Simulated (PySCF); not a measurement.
# C₄H₄CoN₄ (+2): ligand-field states, part 3 of 3

PySCF 2.14.0. Atoms count from 0.

## Step 8: Ligand-field states: state-averaged CASSCF (angle to the S4 axis at 80°)

Job settings and geometry (Å):

```
{"job": {"kind": "lf", "basis": {"metal": "x2c-TZVPall", "ligand": "x2c-SVPall"}, "nevpt": true, "reuse": true}, "charge": 2, "metal": "Co", "open_shell": "d7"}
Co     0.000000     0.000000     0.000000
N      1.424065     1.424065     0.355111
C      2.224884     2.224884     0.554806
H      2.976957     2.976957     0.742346
N     -1.424065    -1.424065     0.355111
C     -2.224884    -2.224884     0.554806
H     -2.976957    -2.976957     0.742346
N     -1.424065     1.424065    -0.355111
C     -2.224884     2.224884    -0.554806
H     -2.976957     2.976957    -0.742346
N      1.424065    -1.424065    -0.355111
C      2.224884    -2.224884    -0.554806
H      2.976957    -2.976957    -0.742346
```

Level: state-averaged CASSCF of the metal d shell, SC-NEVPT2 on the averaged canonical orbitals, state-interaction spin-orbit coupling.

What it wrote:

```text
basis functions 180, electrons 81, active (7e, 5o)
start from the orbitals of the previous structure
stage 1: DIIS on the effective Fock matrix, level shift 0.30
cycle   1  E = -1755.9753459153  dE = -1.756e+03  max|g| = 2.885e+00
cycle   2  E = -1761.9531625353  dE = -5.978e+00  max|g| = 6.788e-01
cycle   3  E = -1762.6081810828  dE = -6.550e-01  max|g| = 2.742e-01
cycle   4  E = -1762.6765546614  dE = -6.837e-02  max|g| = 1.740e-01
cycle   5  E = -1762.7184513913  dE = -4.190e-02  max|g| = 8.216e-02
cycle   6  E = -1762.7196004810  dE = -1.149e-03  max|g| = 8.051e-02
cycle   7  E = -1762.7246752730  dE = -5.075e-03  max|g| = 7.532e-02
cycle   8  E = -1762.7275475111  dE = -2.872e-03  max|g| = 4.865e-02
cycle   9  E = -1762.7246331883  dE =  2.914e-03  max|g| = 7.161e-02
cycle  10  E = -1762.7203513319  dE =  4.282e-03  max|g| = 7.179e-02
cycle  11  E = -1762.7126348745  dE =  7.716e-03  max|g| = 7.896e-02
cycle  12  E = -1762.6946879481  dE =  1.795e-02  max|g| = 1.075e-01
cycle  13  E = -1762.6533588381  dE =  4.133e-02  max|g| = 1.586e-01
cycle  14  E = -1762.5667911652  dE =  8.657e-02  max|g| = 2.559e-01
cycle  15  E = -1762.3094977195  dE =  2.573e-01  max|g| = 3.570e-01
stage 2: quasi-Newton rotations from the point of smallest gradient
cycle  17  E = -1762.7312945898  dE = -3.747e-03  max|g| = 1.124e-02
cycle  18  E = -1762.7314082512  dE = -1.137e-04  max|g| = 1.329e-02
cycle  19  E = -1762.7314819261  dE = -7.367e-05  max|g| = 1.143e-03
cycle  20  E = -1762.7314854278  dE = -3.502e-06  max|g| = 4.552e-04
cycle  21  E = -1762.7314865689  dE = -1.141e-06  max|g| = 2.239e-04
cycle  22  E = -1762.7314866701  dE = -1.012e-07  max|g| = 1.177e-04
cycle  23  E = -1762.7314867062  dE = -3.613e-08  max|g| = 9.535e-05
cycle  24  E = -1762.7314867145  dE = -8.257e-09  max|g| = 2.189e-05
cycle  25  E = -1762.7314867154  dE = -9.634e-10  max|g| = 4.319e-06
converged average energy = -1762.7314867154

 mult deg   label        CASSCF/cm-1   NEVPT2/cm-1
   4   2   4E                  0.0           0.0
   4   1   4B1               208.3         102.3
   4   1   4A2               649.6         845.6
   4   2   4E               6666.4        7554.2
   2   1   2A1             12315.0        8157.7
   2   2   2E              14466.5       10328.1
   4   1   4B2             10159.4       12638.2
   2   1   2B1             18338.8       16199.6
   2   1   2A2             18799.4       17448.4
   2   2   2E              20633.4       19343.6
   4   2   4E              20981.2       19608.7
   2   1   2B2             21042.8       19787.1
   2   1   2A1             21140.3       19852.7
   2   2   2E              22154.4       20063.9
   2   1   2A2             23742.1       20903.4
   2   1   2A2             26993.6       24754.5
   2   2   2E              27143.8       25062.8
   2   1   2B2             27997.9       26078.4
   2   1   2B1             30342.5       26859.1
   4   1   4A2             28248.5       27600.8
   2   2   2E              30976.0       29602.9
   2   2   2E              32214.6       31261.8
   2   1   2B2             32168.5       31290.5
   2   1   2A1             31094.6       31854.8
   2   1   2A1             32765.0       32354.7
   2   2   2E              33380.4       33828.4
   2   1   2A2             33696.1       33889.1
   2   1   2B1             33466.0       34069.6
   2   2   2E              45429.4       41636.3
   2   1   2B1             45780.4       41939.5
   2   1   2B2             48363.9       44817.9
   2   2   2E              49069.3       45845.4
   2   1   2A2             49312.3       46082.0
   2   1   2B2             66955.7       59053.9
   2   1   2B1             68924.2       61764.1
   2   2   2E              73741.4       66845.7
   2   1   2A1             75696.3       68890.2

spin-orbit levels / cm-1
      0.00  x2  4E 0.55 4B1 0.42 4A2 0.03
     83.54  x2  4E 0.64 4B1 0.24 4A2 0.12
    424.83  x2  4E 0.81 4B1 0.14 4A2 0.05
    555.15  x2  4E 0.89 4A2 0.08
    944.68  x2  4B1 0.60 4E 0.32 4A2 0.08
   1199.96  x2  4B1 0.49 4E 0.34 4A2 0.17
   1685.64  x2  4A2 0.71 4E 0.22 4B1 0.07
   1731.26  x2  4A2 0.73 4E 0.23
   7761.69  x2  4E 0.93 2A1 0.05
   7935.82  x2  4E 0.92 2A1 0.04
   8206.69  x2  4E 0.96
   8554.07  x2  4E 0.99
   8789.38  x2  2A1 0.85 4E 0.11 2E 0.04
  10802.75  x2  2E 0.96
  11372.95  x2  2E 0.93 2A1 0.05
  13272.99  x2  4B2 0.97
  13291.13  x2  4B2 0.99
  16852.58  x2  2B1 0.97
  17955.74  x2  2A2 0.92 2E 0.06
  19832.72  x2  2E 0.53 4E 0.20 2B2 0.15
  19875.79  x2  2E 0.43 4E 0.37 2A2 0.09
  20003.32  x2  4E 0.79 2E 0.08 2E 0.08
  20034.48  x2  4E 0.76 2E 0.20
  20084.26  x2  2E 0.40 4E 0.37 2E 0.18
  20251.78  x2  4E 0.61 2A1 0.22 2E 0.06
  20419.80  x2  2A1 0.52 4E 0.42 2E 0.04
  20474.11  x2  2B2 0.61 2E 0.19 2E 0.13
  20795.39  x2  2E 0.62 2B2 0.19 4E 0.17
  21220.60  x2  2E 0.69 2A1 0.16 4E 0.11
  21807.69  x2  2A2 0.83 4E 0.10
```

It took 13 s on 1 thread of Arm Neoverse V2, shared host; peak memory 0.45 GiB.

From this job:

| quantity | value |
| --- | --- |
| spin-orbit constant ζ | 514 cm⁻¹ |

Powder susceptibility:

| T (K) | χT (cm³ K/mol) | μ(eff) |
| --- | --- | --- |
| 2 | 2.400 | 4.38 |
| 20 | 3.030 | 4.92 |
| 100 | 4.137 | 5.75 |
| 300 | 4.360 | 5.91 |

## Step 9: Ligand-field states: state-averaged CASSCF (angle to the S4 axis at 90°)

Job settings and geometry (Å):

```
{"job": {"kind": "lf", "basis": {"metal": "x2c-TZVPall", "ligand": "x2c-SVPall"}, "nevpt": true, "reuse": true}, "charge": 2, "metal": "Co", "open_shell": "d7"}
Co     0.000000     0.000000     0.000000
N      1.446033     1.446033     0.000000
C      2.259206     2.259206     0.000000
H      3.022881     3.022881     0.000000
N     -1.446033    -1.446033     0.000000
C     -2.259206    -2.259206     0.000000
H     -3.022881    -3.022881     0.000000
N     -1.446033     1.446033     0.000000
C     -2.259206     2.259206     0.000000
H     -3.022881     3.022881     0.000000
N      1.446033    -1.446033     0.000000
C      2.259206    -2.259206     0.000000
H      3.022881    -3.022881     0.000000
```

Method: state-averaged CASSCF of the metal d shell, SC-NEVPT2 on the averaged canonical orbitals, state-interaction spin-orbit coupling.

What it wrote:

```text
basis functions 180, electrons 81, active (7e, 5o)
start from the orbitals of the previous structure
stage 1: DIIS on the effective Fock matrix, level shift 0.30
cycle   1  E = -1753.8929145540  dE = -1.754e+03  max|g| = 2.965e+00
cycle   2  E = -1761.8138468087  dE = -7.921e+00  max|g| = 8.684e-01
cycle   3  E = -1762.5637812980  dE = -7.499e-01  max|g| = 3.405e-01
cycle   4  E = -1762.6406762221  dE = -7.689e-02  max|g| = 1.734e-01
cycle   5  E = -1762.7099518504  dE = -6.928e-02  max|g| = 5.498e-02
cycle   6  E = -1762.7094913552  dE =  4.605e-04  max|g| = 9.262e-02
cycle   7  E = -1762.7227277968  dE = -1.324e-02  max|g| = 4.424e-02
cycle   8  E = -1762.7173517409  dE =  5.376e-03  max|g| = 6.748e-02
cycle   9  E = -1762.7093308325  dE =  8.021e-03  max|g| = 7.511e-02
cycle  10  E = -1762.6947717485  dE =  1.456e-02  max|g| = 1.001e-01
cycle  11  E = -1762.6600219638  dE =  3.475e-02  max|g| = 1.418e-01
cycle  12  E = -1762.5817571535  dE =  7.826e-02  max|g| = 2.514e-01
cycle  13  E = -1762.3726194157  dE =  2.091e-01  max|g| = 3.622e-01
cycle  14  E = -1761.9376768185  dE =  4.349e-01  max|g| = 5.905e-01
cycle  15  E = -1761.6435756185  dE =  2.941e-01  max|g| = 7.630e-01
stage 2: quasi-Newton rotations from the point of smallest gradient
cycle  17  E = -1762.7261238292  dE = -3.396e-03  max|g| = 2.344e-02
cycle  18  E = -1762.7264002569  dE = -2.764e-04  max|g| = 1.418e-02
cycle  19  E = -1762.7265149678  dE = -1.147e-04  max|g| = 1.421e-03
cycle  20  E = -1762.7265240980  dE = -9.130e-06  max|g| = 8.467e-04
cycle  21  E = -1762.7265259477  dE = -1.850e-06  max|g| = 6.556e-04
cycle  22  E = -1762.7265264980  dE = -5.504e-07  max|g| = 1.968e-04
cycle  23  E = -1762.7265266147  dE = -1.167e-07  max|g| = 1.207e-04
cycle  24  E = -1762.7265266489  dE = -3.411e-08  max|g| = 1.712e-05
cycle  25  E = -1762.7265266504  dE = -1.583e-09  max|g| = 8.210e-06
converged average energy = -1762.7265266504

 mult deg   label        CASSCF/cm-1   NEVPT2/cm-1
   4   2   4Eg                 0.0           0.0
   4   1   4A2g              179.5         259.0
   4   1   4B2g              819.5         820.3
   2   1   2A1g            10989.7        6339.2
   4   2   4Eg              7142.2        7974.3
   2   2   2Eg             13754.7        9225.8
   4   1   4B1g            11800.0       14685.3
   2   1   2B2g            18304.7       15916.4
   2   1   2A2g            18542.5       17153.7
   2   1   2B1g            20780.2       19329.0
   2   2   2Eg             20723.5       19404.1
   2   2   2Eg             22168.4       20121.5
   4   2   4Eg             21582.4       20566.6
   2   1   2A1g            21790.3       20624.6
   2   1   2A2g            23832.4       20770.8
   2   1   2A2g            27033.9       24957.1
   2   2   2Eg             27363.9       25240.2
   2   1   2B1g            28441.5       26468.1
   2   1   2B2g            30431.7       26733.3
   4   1   4A2g            29962.2       29740.6
   2   2   2Eg             31953.9       30315.2
   2   2   2Eg             32946.0       32624.7
   2   1   2B1g            33361.7       32897.5
   2   1   2A1g            32207.8       33163.9
   2   1   2A1g            33762.0       33793.1
   2   1   2B2g            34426.1       35173.8
   2   2   2Eg             34531.7       35219.1
   2   1   2A2g            35303.2       35864.2
   2   2   2Eg             46203.3       42828.9
   2   1   2B2g            46818.5       43467.9
   2   1   2B1g            49339.6       46042.5
   2   2   2Eg             50381.2       47598.9
   2   1   2A2g            50723.6       47937.8
   2   1   2B1g            67373.3       59811.0
   2   1   2B2g            69971.5       63294.3
   2   2   2Eg             74918.8       68328.4
   2   1   2A1g            77308.1       70891.4

spin-orbit levels / cm-1
      0.00  x2  4Eg 0.61 4A2g 0.35 4B2g 0.03
    117.79  x2  4Eg 0.66 4A2g 0.19 4B2g 0.14
    468.50  x2  4Eg 0.93 4B2g 0.06
    503.18  x2  4Eg 0.82 4A2g 0.12 4B2g 0.06
   1082.14  x2  4A2g 0.66 4Eg 0.26 4B2g 0.08
   1154.25  x2  4A2g 0.54 4Eg 0.23 4B2g 0.21
   1598.51  x2  4B2g 0.69 4Eg 0.21 4A2g 0.09
   1775.89  x2  4B2g 0.71 4Eg 0.25 4A2g 0.03
   6843.03  x2  2A1g 0.91 2Eg 0.04 4Eg 0.03
   8218.51  x2  4Eg 0.98
   8396.86  x2  4Eg 0.93 2A1g 0.04
   8509.00  x2  4Eg 0.85 2Eg 0.14
   8943.38  x2  4Eg 0.99
   9770.60  x2  2Eg 0.86 4Eg 0.14
  10287.50  x2  2Eg 0.92 4Eg 0.04 2A1g 0.03
  15208.50  x2  4B1g 0.91 2B2g 0.07
  15294.81  x2  4B1g 0.99
  16614.39  x2  2B2g 0.91 4B1g 0.07
  17653.77  x2  2A2g 0.94 2Eg 0.05
  19698.66  x2  2B1g 0.58 2Eg 0.36 2Eg 0.05
  20026.56  x2  2Eg 0.85 2A2g 0.06 2A2g 0.05
  20224.15  x2  2Eg 0.62 2B1g 0.36
  20471.18  x2  2Eg 0.73 4Eg 0.20 2B1g 0.04
  20540.83  x2  2Eg 0.55 4Eg 0.26 2A1g 0.09
  20820.51  x2  4Eg 0.35 2A2g 0.32 2A1g 0.20
  20986.62  x2  4Eg 0.99
  21244.93  x2  4Eg 0.78 2Eg 0.20
  21261.40  x2  4Eg 0.70 2A1g 0.29
  21585.62  x2  2A1g 0.38 2Eg 0.35 4Eg 0.24
  21945.46  x2  2A2g 0.55 4Eg 0.40
```

Run time: 13 s. Hardware: 1 thread of Arm Neoverse V2, shared host; peak memory 0.45 GiB.

Key values:

| quantity | value |
| --- | --- |
| spin-orbit constant ζ | 515 cm⁻¹ |

Powder susceptibility:

| T (K) | χT (cm³ K/mol) | μ(eff) |
| --- | --- | --- |
| 2 | 2.333 | 4.32 |
| 20 | 2.792 | 4.73 |
| 100 | 3.989 | 5.65 |
| 300 | 4.326 | 5.88 |

## Step 10: Ligand field across the series

From the NEVPT2 states (cm⁻¹; the spread is that of the fitted one-electron ligand-field levels):

| step | setting | ground state | next state | orbital spread | Racah B | ζ | μ(eff), 300 K |
| --- | --- | --- | --- | --- | --- | --- | --- |
| 2 | as given | 4A2 | 4T2 at 4563 | 3935 | 998 | 512 | 4.51 |
| 3 | angle to the S4 axis at 45 | 4B1 | 4B2 at 2319 | 5091 | 1010 | 512 | 4.64 |
| 4 | angle to the S4 axis at 50 | 4B1 | 4B2 at 3365 | 4582 | 1002 | 512 | 4.54 |
| 5 | angle to the S4 axis at 60 | 4B1 | 4E at 3718 | 5465 | 1003 | 512 | 4.55 |
| 6 | angle to the S4 axis at 65 | 4B1 | 4E at 2740 | 7007 | 1018 | 512 | 4.68 |
| 7 | angle to the S4 axis at 72 | 4B1 | 4E at 1288 | 9247 | 1050 | 513 | 5.18 |
| 8 | angle to the S4 axis at 80 | 4E | 4B1 at 102 | 11932 | 1090 | 514 | 5.91 |
| 9 | angle to the S4 axis at 90 | 4Eg | 4A2g at 259 | 13943 | 1113 | 515 | 5.88 |

## Step 11: Summary of results

This closing draws on all 3 parts.

| quantity | value |
| --- | --- |
| spin-orbit constant ζ (step 2, state-averaged CASSCF) | 512 cm⁻¹ |
| ground multiplicity, μ(eff) at 300 K (step 2, 4 donors at 2.05 Å) | 4, 4.51 μB |
| ground multiplicity, μ(eff) at 300 K (step 3, 4 donors at 2.04 Å) | 4, 4.64 μB |
| ground multiplicity, μ(eff) at 300 K (step 4, 4 donors at 2.05 Å) | 4, 4.54 μB |
| ground multiplicity, μ(eff) at 300 K (step 5, 4 donors at 2.05 Å) | 4, 4.55 μB |
| ground multiplicity, μ(eff) at 300 K (step 6, 4 donors at 2.04 Å) | 4, 4.68 μB |
| ground multiplicity, μ(eff) at 300 K (step 7, 4 donors at 2.04 Å) | 4, 5.18 μB |
| ground multiplicity, μ(eff) at 300 K (step 8, 4 donors at 2.05 Å) | 4, 5.91 μB |
| ground multiplicity, μ(eff) at 300 K (step 9, 4 donors at 2.04 Å) | 4, 5.88 μB |

What this shows: In step 2, χT goes from 2.42 at 2 K to 2.54 cm³ K/mol at 300 K: nearly flat, so one level governs the whole range. The spread of the ligand-field levels runs from 3935 cm⁻¹ (as given) to 13943 cm⁻¹ (angle to the S4 axis at 90); μ(eff) at 300 K: 4.51 to 5.91 μB.
